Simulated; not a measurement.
# CsTaB: what a guessed cell relaxes into, part 2 of 2

The task: take a trial cell of CsTaB to zero force and stress.

DFT PBE, scalar-relativistic, plane waves, PAW. Earlier steps stand in the parts before.

## 4. Full relaxation

The end of the coarse run is made exact in the group found at a tolerance of 0.06 Å and reduced to its primitive cell.

input.yaml reads:

```yaml
crystal:
  lattice:
    - [-2.0716092528, 3.6420280857, 3.8413812312]
    - [2.0716092528, -3.6420280857, 3.8413812312]
    - [2.0716092528, 3.6420280857, -3.8413812312]
  atoms:
    - { symbol: Cs, position: [0.0, 0.5, 0.5] }
    - { symbol: Ta, position: [0.5, 0.0, 0.5] }
    - { symbol: B, position: [0.5, 0.5, 0.0] }
basis:
  ecutwfc: 420
kpoints:
  mp_grid: { grid: [14, 14, 14] }
hamiltonian:
  xc: pbe
scf:
  occupations: { method: gaussian, width: 0.1 }
output:
  forces: true
  stress: true
  eigenvalues: true
  write_density: true
  write_potential: true
  elf: true
  volumetric_format: npy
relax:
  adjacent_minimum: "off"
  f_tol: 0.01
  max_steps: 80
  cell: { stress_tol: 0.05 }
```

On the command line:

```sh
> dft run input.yaml --threads 1 --pin off --max-ram 2560MiB --backend cpu --events-out ev --progress --plain --runs-dir out
```

Standard output:

```text
Warning: RAYON_NUM_THREADS=1 ignored (pool sized by the plan → 1); use --threads N
Engine: dft, aarch64-unknown-linux-gnu
Pseudopotentials: kind: paw
Pseudopotential: Cs, paw, valence charge 9, recommended cutoff 420 eV (normal), Cs.paw
Pseudopotential: Ta, paw, valence charge 13, recommended cutoff 420 eV (normal), Ta.paw
Pseudopotential: B, paw, valence charge 3, recommended cutoff 420 eV (normal), B.paw
Functional definition: PBE
  parameter kappa = 0.804
  parameter beta = 0.06672455060314922
  exchange = pbe_x(kappa = kappa, mu = beta*pi^2/3)
  correlation = pbe_c(beta = beta)
Crystal: 3 atoms, lattice volume = 115.931 Å³
Basis set: ecut = 420 eV, 2295 PW (Γ), exchange–correlation on 80×80×80 points (8 copies of the dense FFT grid, shifted against one another)
Bands: 17, of which v1, the nominal top of the filled ones, is band 13 counted from 1 (12 counted from 0)
Symmetry: 8 space group operations
Space group: Immm (ITA 71), of the structure as read, at distance tolerance 4.9e-5 Å
k-points: 428 of 2744
Non-local potential: Cs, projectors of the file, l = 0: 3, l = 1: 2, l = 2: 2, l = 3: 2
Non-local potential: Ta, projectors of the file, l = 0: 3, l = 1: 2, l = 2: 2, l = 3: 1
Non-local potential: B, projectors of the file, l = 0: 2, l = 1: 2, l = 2: 1
PAW form: soft (Blöchl's): semilocal exchange-correlation on the pseudo side does not see the compensation charge
PAW one-centre angular grid: Cs, 194 points (default); XC on 64 Gauss nodes
PAW one-centre angular grid: Ta, 590 points (default); XC on 64 Gauss nodes
PAW one-centre angular grid: B, 110 points (default); XC on 64 Gauss nodes
Initial density: superposition of atomic densities (neutral atoms: chi_scale 0, normalization atom), corrected by the library's trained network
Initial wavefunctions: pseudopotential atomic-orbital guess
Functional: x = pbe(κ = 0.804, μ = 0.2195149727645171), c = pbe(β = 0.06672455060314922)
SCF iter   1: F=—  HF=-15752.929354 eV  |F-HF|=—  |Δ(HF+E_count)|=         —  Δρ=1.49e-2  dr2=2.95e-1  ethr=1.77e-3  ⟨swp⟩=5.9  Hψ=41757  notcnv=0
preconditioner: auto → Kerker (q_TF=auto, 2.113 Å⁻¹)  [metal: Δε(μ)=0.001 eV  Ē_g=6.134 eV  σ=0.100 eV  W_gap=0.00  n_scr=16 (ndim 8)  ℏωp=13.4 eV  f_vac=0.000  D(μ)=2.31/eV (n_scr^D=16)]
SCF iter   2: F=—  HF=-15752.862900 eV  |F-HF|=—  |Δ(HF+E_count)|=   6.65e-2  Δρ=6.41e-3  dr2=2.51e-2  ethr=1.18e-3  ⟨swp⟩=2.0  Hψ=12242  notcnv=0  defer=52
SCF iter   3: F=—  HF=-15752.855944 eV  |F-HF|=—  |Δ(HF+E_count)|=   6.96e-3  Δρ=2.53e-3  dr2=5.28e-3  ethr=1.01e-4  ⟨swp⟩=2.0  Hψ=9095  notcnv=0  defer=52
SCF iter   4: F=—  HF=-15752.855423 eV  |F-HF|=—  |Δ(HF+E_count)|=   5.21e-4  Δρ=4.59e-4  dr2=3.08e-4  ethr=2.11e-5  ⟨swp⟩=2.3  Hψ=10251  notcnv=0  defer=52
SCF iter   5: F=—  HF=-15752.855539 eV  |F-HF|=—  |Δ(HF+E_count)|=   1.16e-4  Δρ=1.58e-4  dr2=5.28e-5  ethr=1.23e-6  ⟨swp⟩=2.3  Hψ=10231  notcnv=0  defer=52
SCF iter   6: F=—  HF=-15752.855577 eV  |F-HF|=—  |Δ(HF+E_count)|=   3.79e-5  Δρ=5.02e-5  dr2=6.41e-6  ethr=2.11e-7  ⟨swp⟩=2.2  Hψ=10600  notcnv=0  defer=52
SCF iter   7: F=—  HF=-15752.855579 eV  |F-HF|=—  |Δ(HF+E_count)|=   1.43e-6  Δρ=2.16e-5  dr2=9.27e-7  ethr=2.56e-8  ⟨swp⟩=2.1  Hψ=10261  notcnv=0  defer=52
SCF iter   8: F=—  HF=-15752.855579 eV  |F-HF|=—  |Δ(HF+E_count)|=   1.60e-7  Δρ=7.69e-6  dr2=1.10e-7  ethr=3.71e-9  ⟨swp⟩=2.3  Hψ=10972  notcnv=0  defer=52
SCF iter   9: F=-15752.855579 eV  HF=-15752.855579 eV  |F-HF|=7.84e-9  |Δ(HF+E_count)|=   1.73e-8  Δρ=2.93e-6  dr2=2.09e-8  ethr=4.00e-10  ⟨swp⟩=9.5  Hψ=46053  notcnv=0
SCF 1 converged in 9 iterations: F = -15752.855579 eV  dr2 = 2.09e-8
relax step   1: F+E_penalty+E_count = -15752.85557874 eV  Δ(F+E_penalty+E_count) = +0.000e0 eV  max|allowed force component| = 3.923e-29 eV/Å  Δτ_max = 0.0000 Å  P = +0.008 GPa  Ω = 115.931 Å³  (9 SCF iters, dr2 threshold 1.00e-7 eV, accepted)
Crystal: 3 atoms, lattice volume = 115.779 Å³
Basis set: ecut = 420 eV, 2287 PW (Γ), exchange–correlation on 80×80×80 points (8 copies of the dense FFT grid, shifted against one another)
Initial density: handed on by an earlier stage of this run
Initial wavefunctions: those handed on with the density
iter 1 solved again at ethr=1.49e-7 eV; its pass at ethr=3.10e-3 eV (dr2=3.72e-5 eV) is discarded
SCF iter   1: F=—  HF=-15752.855788 eV  |F-HF|=—  |Δ(HF+E_count)|=         —  Δρ=1.41e-4  dr2=4.09e-5  ethr=1.49e-7  ⟨swp⟩=2.8  Hψ=45281  notcnv=0
preconditioner: auto → Kerker (q_TF=auto, 2.113 Å⁻¹)  [metal: Δε(μ)=0.004 eV  Ē_g=5.990 eV  σ=0.100 eV  W_gap=0.02  n_scr=16 (ndim 8)  ℏωp=13.4 eV  f_vac=0.000  D(μ)=2.44/eV (n_scr^D=16)]
SCF iter   2: F=—  HF=-15752.855785 eV  |F-HF|=—  |Δ(HF+E_count)|=   3.15e-6  Δρ=4.12e-5  dr2=2.73e-6  ethr=1.49e-7  ⟨swp⟩=2.0  Hψ=9203  notcnv=0
SCF iter   3: F=—  HF=-15752.855785 eV  |F-HF|=—  |Δ(HF+E_count)|=   2.22e-7  Δρ=2.57e-5  dr2=8.04e-7  ethr=1.09e-8  ⟨swp⟩=2.1  Hψ=9237  notcnv=0
SCF iter   4: F=—  HF=-15752.855785 eV  |F-HF|=—  |Δ(HF+E_count)|=   2.82e-8  Δρ=7.50e-6  dr2=1.62e-7  ethr=3.22e-9  ⟨swp⟩=2.2  Hψ=9818  notcnv=0
SCF iter   5: F=-15752.855785 eV  HF=-15752.855785 eV  |F-HF|=4.21e-9  |Δ(HF+E_count)|=   2.32e-8  Δρ=2.43e-6  dr2=1.53e-8  ethr=2.69e-10  ⟨swp⟩=9.6  Hψ=47968  notcnv=0
SCF 2 converged in 5 iterations: F = -15752.855785 eV  dr2 = 1.53e-8
relax step   2: F+E_penalty+E_count = -15752.85578502 eV  Δ(F+E_penalty+E_count) = -2.063e-4 eV  max|allowed force component| = 1.381e-30 eV/Å  Δτ_max = 0.0000 Å  P = -0.011 GPa  Ω = 115.779 Å³  energy of the carried Pulay correction = +2.563e-5 eV  (5 SCF iters, dr2 threshold 6.72e-8 eV, accepted)
Crystal: 3 atoms, lattice volume = 115.392 Å³
Basis set: ecut = 420 eV, 2267 PW (Γ), exchange–correlation on 80×80×80 points (8 copies of the dense FFT grid, shifted against one another)
iter 1 solved again at ethr=1.94e-7 eV; its pass at ethr=3.10e-3 eV (dr2=4.84e-5 eV) is discarded
SCF iter   1: F=—  HF=-15752.855952 eV  |F-HF|=—  |Δ(HF+E_count)|=         —  Δρ=1.35e-4  dr2=2.34e-5  ethr=1.94e-7  ⟨swp⟩=3.2  Hψ=48044  notcnv=0
preconditioner: auto → Kerker (q_TF=auto, 2.114 Å⁻¹)  [metal: Δε(μ)=0.001 eV  Ē_g=5.986 eV  σ=0.100 eV  W_gap=0.00  n_scr=16 (ndim 8)  ℏωp=13.4 eV  f_vac=0.000  D(μ)=2.50/eV (n_scr^D=16)]
SCF iter   2: F=—  HF=-15752.855953 eV  |F-HF|=—  |Δ(HF+E_count)|=   3.32e-7  Δρ=6.67e-5  dr2=4.87e-6  ethr=9.35e-8  ⟨swp⟩=1.2  Hψ=7410  notcnv=0
SCF iter   3: F=—  HF=-15752.855953 eV  |F-HF|=—  |Δ(HF+E_count)|=   6.64e-7  Δρ=1.64e-5  dr2=4.08e-7  ethr=1.95e-8  ⟨swp⟩=2.2  Hψ=9932  notcnv=0
SCF iter   4: F=—  HF=-15752.855953 eV  |F-HF|=—  |Δ(HF+E_count)|=   4.70e-8  Δρ=4.79e-6  dr2=4.64e-8  ethr=1.63e-9  ⟨swp⟩=2.4  Hψ=10913  notcnv=0
iter 5 did not close the SCF: its close was put off for the readings that it lacked (scf_convergence_deferred on its scf_iter line)
SCF iter   5: F=-15752.855953 eV  HF=-15752.855953 eV  |F-HF|=2.53e-10  |Δ(HF+E_count)|=   9.42e-9  Δρ=1.31e-6  dr2=3.86e-9  ethr=1.86e-10  ⟨swp⟩=2.3  Hψ=9684  notcnv=0
SCF iter   6: F=-15752.855953 eV  HF=-15752.855953 eV  |F-HF|=4.73e-11  |Δ(HF+E_count)|=   1.35e-9  Δρ=3.42e-7  dr2=2.80e-10  ethr=1.54e-11  ⟨swp⟩=5.5  Hψ=40164  notcnv=0
SCF 3 converged in 6 iterations: F = -15752.855953 eV  dr2 = 2.80e-10
relax step   3: F+E_penalty+E_count = -15752.85595350 eV  Δ(F+E_penalty+E_count) = -1.685e-4 eV  max|allowed force component| = 5.259e-31 eV/Å  Δτ_max = 0.0000 Å  P = -0.002 GPa  Ω = 115.392 Å³  energy of the carried Pulay correction = +8.893e-5 eV  (6 SCF iters, dr2 threshold 1.36e-8 eV, accepted)
Initial wavefunctions: pseudopotential atomic-orbital guess (no wavefunctions were taken with the density)
iter 1 solved again at ethr=1.01e-7 eV; its pass at ethr=3.10e-3 eV (dr2=2.53e-5 eV) is discarded
SCF iter   1: F=—  HF=-15752.855865 eV  |F-HF|=—  |Δ(HF+E_count)|=         —  Δρ=6.13e-6  dr2=6.08e-9  ethr=1.01e-7  ⟨swp⟩=3.3  Hψ=61868  notcnv=0
eigensolver tolerance schedule: the retry pair's looser diagonalisation over-reported the residual by 4156.72 of it (diagonalisation noise at 0.16 of the residual, at the tolerance the schedule requests for it); recorded, not acted on — ethr = c·dr2/N_el stays at c = 1.0e-1
preconditioner: auto → Kerker (q_TF=auto, 2.114 Å⁻¹)  [metal: Δε(μ)=0.002 eV  Ē_g=5.986 eV  σ=0.100 eV  W_gap=0.01  n_scr=16 (ndim 8)  ℏωp=13.4 eV  f_vac=0.000  D(μ)=2.49/eV (n_scr^D=16)]
SCF iter   2: F=—  HF=-15752.855870 eV  |F-HF|=—  |Δ(HF+E_count)|=   4.85e-6  Δρ=3.15e-6  dr2=1.39e-9  ethr=2.43e-11  ⟨swp⟩=3.0  Hψ=15339  notcnv=0
SCF iter   3: F=—  HF=-15752.855870 eV  |F-HF|=—  |Δ(HF+E_count)|=   1.22e-8  Δρ=4.24e-7  dr2=7.94e-11  ethr=5.54e-12  ⟨swp⟩=2.0  Hψ=11825  notcnv=0
iter 4 did not close the SCF: its close was put off for the readings that it lacked (scf_convergence_deferred on its scf_iter line)
SCF iter   4: F=-15752.855870 eV  HF=-15752.855870 eV  |F-HF|=7.28e-12  |Δ(HF+E_count)|=  1.91e-10  Δρ=9.25e-8  dr2=1.56e-11  ethr=1.00e-12  ⟨swp⟩=2.2  Hψ=8783  notcnv=0
iter 5 did not close the SCF: its close was put off for the readings that it lacked (scf_convergence_deferred on its scf_iter line)
SCF iter   5: F=-15752.855870 eV  HF=-15752.855870 eV  |F-HF|=5.46e-12  |Δ(HF+E_count)|=  7.28e-12  Δρ=3.80e-8  dr2=3.14e-12  ethr=1.00e-12  ⟨swp⟩=1.0  Hψ=7276  notcnv=0
iter 6 did not close the SCF: its close was put off for the readings that it lacked (scf_convergence_deferred on its scf_iter line)
SCF iter   6: F=-15752.855870 eV  HF=-15752.855870 eV  |F-HF|=7.28e-12  |Δ(HF+E_count)|=  7.28e-12  Δρ=1.69e-8  dr2=3.98e-13  ethr=1.00e-12  ⟨swp⟩=1.0  Hψ=7276  notcnv=0
iter 7 did not close the SCF: its close was put off for the readings that it lacked (scf_convergence_deferred on its scf_iter line)
SCF iter   7: F=-15752.855870 eV  HF=-15752.855870 eV  |F-HF|=0.00e0  |Δ(HF+E_count)|=  1.27e-11  Δρ=5.16e-9  dr2=2.98e-14  ethr=1.00e-12  ⟨swp⟩=1.0  Hψ=7276  notcnv=0
SCF iter   8: F=-15752.855870 eV  HF=-15752.855870 eV  |F-HF|=0.00e0  |Δ(HF+E_count)|=  1.82e-12  Δρ=1.35e-9  dr2=4.04e-15  ethr=1.00e-12  ⟨swp⟩=3.1  Hψ=25595  notcnv=0
SCF 4 converged in 8 iterations: F = -15752.855870 eV  dr2 = 4.04e-15
relax step   4: F+E_penalty+E_count = -15752.85586972 eV  Δ(F+E_penalty+E_count) = +8.377e-5 eV  max|allowed force component| = 5.341e-31 eV/Å  Δτ_max = 0.0000 Å  P = -0.003 GPa  Ω = 115.392 Å³  stress off target by 6.79e-3 GPa  SCF on the basis re-selected at this cell (its energy is not comparable with the rows above)  (8 SCF iters)
basis re-selected at this cell: Δ(F+E_penalty+E_count) = +8.377e-5 eV, ΔP = -0.001 GPa vs the last step (what re-selecting the basis moved, of the pressure what is left beyond the Pulay correction that the steps carried, after the strain that the cell walked since its last selection, with what the two solves' SCF thresholds leave and, on support functions, any second-order correction that the steps lacked; it is no measure of the basis error at this ecutwfc). This SCF's stress stands 6.79e-3 GPa from its target on what of the cell is left free (relax.cell.stress_tol is 5.00e-2 GPa) and its largest allowed force component is 5.34e-31 eV/Å (relax.f_tol is 1.00e-2 eV/Å): within both
SCF converged after 8 iterations
Free energy (F): -15752.855870 eV
Harris-Foulkes:  -15752.855870 eV  (|F-HF|=0.00e0)
Internal energy: -15752.843401 eV  (E = F + TS)
E sigma→0 (E₀):  -15752.849635 eV
Entropy (-TS):   -0.012468 eV (-4.156 meV/atom)
Fermi energy:    4.870039 eV
--- Per-component energies (eV) ---
  E_band       = -340.940522
  E_kinetic    = 544.362184
  E_local      = -1624.427470  (includes V_loc(G=0)·N_el)
  E_nonlocal   = 59.927569
  E_hartree    = 586.783942
  E_xc         = -418.101805
  E_vxc        = -359.527824  (∫ρ·V_xc dr)
  E_paw        = -13541.140605  (= ΣΔE_a)
  E_vpaw       = -134.843013  (= ΣTr[D̂ρ^β])
  E_aug_tail   = 0.000150  (compensation charges beyond the density's cutoff)
  E_ewald      = -1360.247365
  E_smearing   = -0.012468  (= −TS)
  E_closure    = -0.000000  (closes the sum)
  Σ components = -15752.855870   (vs F -15752.855870, Δ=0.00e0)
--- Forces (eV/Å), atoms counted from 1 ---
  atom   1  Cs     0.00000000     0.00000000     0.00000000
  atom   2  Ta     0.00000000     0.00000000     0.00000000
  atom   3  B      0.00000000     0.00000000    -0.00000000
  max |Σ_I F_I| component: 7.64e-31 eV/Å
--- Stress (GPa, compression-positive) ---
        0.000391      -0.000000      -0.000000
       -0.000000      -0.001849      -0.000000
       -0.000000      -0.000000      -0.006790
  P = ⅓ Tr σ = -0.0027 GPa (-0.027 kbar)
--- Band table (eV; the first three rows and the last of 428) ---
  k-point 0: bands = ["-63.5596", "-30.3444", "-30.3023", "-29.5514", "-17.0846", "-3.9483", "-3.8509", "-3.6272", "-1.9485", "3.4400", "4.5060", "4.8957", "5.5155", "5.5467", "5.5647", "5.6292", "7.1594"]
  k-point 1: bands = ["-63.5596", "-30.3444", "-30.3022", "-29.5513", "-17.0813", "-3.9455", "-3.8531", "-3.6729", "-1.8727", "3.4735", "4.5214", "4.8900", "4.9272", "5.0388", "6.1534", "6.2215", "6.8486"]
  k-point 2: bands = ["-63.5597", "-30.3441", "-30.3019", "-29.5513", "-17.0718", "-3.9375", "-3.8592", "-3.7924", "-1.6535", "3.5507", "4.2907", "4.4664", "4.6925", "4.9948", "6.0582", "6.6320", "6.9162"]
  k-point 427: bands = ["-63.5596", "-30.3446", "-30.3024", "-29.5514", "-17.0788", "-4.0535", "-3.9451", "-3.6420", "-1.8470", "4.2541", "4.7783", "4.7998", "5.0198", "5.4372", "5.6647", "5.7000", "7.0629"]
--- Relaxed structure (3 steps of the walk, 3 accepted, 1 SCFs on fresh bases) ---
  F+E_penalty+E_count = -15752.85586972 eV   max|allowed force component| = 5.341e-31 eV/Å   (the final SCF, on the basis selected at the relaxed cell)
  cell:  # Å, volume = 115.3924 Å³
    - [-2.074541211370723, 3.6251269634659944, 3.835939617018112]
    - [2.074541211370723, -3.6251269634659944, 3.835939617018112]
    - [2.074541211370723, 3.6251269634659944, -3.835939617018112]
  atoms:
    - { symbol: Cs, position: [2.0992363995801676e-35, 0.5, 0.5] }
    - { symbol: Ta, position: [0.49999999999999994, 2.754260492292465e-35, 0.49999999999999994] }
    - { symbol: B, position: [0.5, 0.5, -8.458739490078647e-35] }
```

Wall time 3.8 min (1 thread of Arm Neoverse V1, shared host); peak memory 0.98 GiB.

Step by step:

```
step  energy from step 1 (eV/cell)  largest force component (eV/Å)  pressure (GPa)  volume (Å³)
   1                        0.0000                          0.0000            0.01       115.93
   2                       -0.0002                          0.0000           -0.01       115.78
   3                       -0.0004                          0.0000            0.00       115.39
   4                       -0.0003                          0.0000            0.00       115.39
```

Step 1 is the start. Step 4 repeats the geometry before it on a plane-wave basis chosen anew for that cell, so its energy need not be comparable with the rows above.

Lengths and angles in the start's conventional setting:

|  | before | after | change |
| --- | --- | --- | --- |
| a (Å) | 4.143 | 4.149 | +0.1 % |
| b (Å) | 7.284 | 7.250 | -0.5 % |
| c (Å) | 7.683 | 7.672 | -0.1 % |
| volume (Å³/atom) | 38.64 | 38.46 | -0.5 % |
| shortest distance (Å) | 2.072 | 2.075 | +0.1 % |
| space group (0.01 Å) | Immm | Immm | same |

Forces and stress were held to the start's 8 operations: a distortion of lower symmetry was not tested.

The maps below are laid out on this run's own conventional cell (a, b, c = 4.149, 7.250, 7.672 Å).

Density in a lattice plane of the grid's cell (edges 4.15 and 7.67 Å, at 0.000 of the third edge), which holds Cs and Ta and B.

Ten even steps from '0' (-0.03 e/Å³) to '9' (4.55 e/Å³):
```
000122122100
000012221000
000000100000
000000000000
000000000000
000000000000
000000000000
000012421000
111148984111
011269796211
111148984111
000012421000
000000000000
000000000000
000000000000
000000000000
000000100000
000012221000
000122122100
000121012100
```
Columns run along the first of these edges and rows up along the second, over one cell in 12 and 20 even steps from the bottom left corner. Atoms in the plane (fractional): Cs at (0.50, 0.00), Ta at (0.50, 0.50), B at (0.00, 0.50).

ELF in the same plane.

Ten even steps from '0' (0.00) to '9' (0.88):
```
017995259971
004899999840
001479997410
000012321000
221111111112
654322222345
886311211368
887325752378
268467576486
037575057573
268467576486
887325752378
886311211368
654322222345
221111111112
000012321000
001479997410
004899999840
017995259971
017981018971
```
Columns run along the first of these edges and rows up along the second, over one cell in 12 and 20 even steps from the bottom left corner. Atoms in the plane (fractional): Cs at (0.50, 0.00), Ta at (0.50, 0.50), B at (0.00, 0.50).

Both are smooth fields of the valence electrons: close to the nuclei they are not physical.

Maxima of ELF outside the ion cores: 0.80 beside B, off the lines to its neighbours, 0.9 Å from B; 0.49 between the atoms, 1.8 Å from Ta.

## 5. Summary of results

This closing draws on all 2 parts. Changes of volume or cell count from the first structure of part 1.

```
                              quantity                                                                      value
symmetry at the end (tolerance 0.05 Å)                                                  space group Immm (No. 71)
                     conventional cell  a = 4.149 Å, b = 7.250 Å, c = 7.672 Å, α = 90.00°, β = 90.00°, γ = 90.00°
                                volume                                                              38.46 Å³/atom
              energy over the elements                                                              +2.03 eV/atom
                       gap on the mesh                                                               none (metal)
```

The space group Immm (No. 71) is kept, and the volume per atom grows by 83.7 % from the first guess. With a positive formation energy it can't be a ground state. No finished test with a distortion of lower symmetry is shown, so the end may be a saddle point. Spin-orbit coupling is left out for Ta.
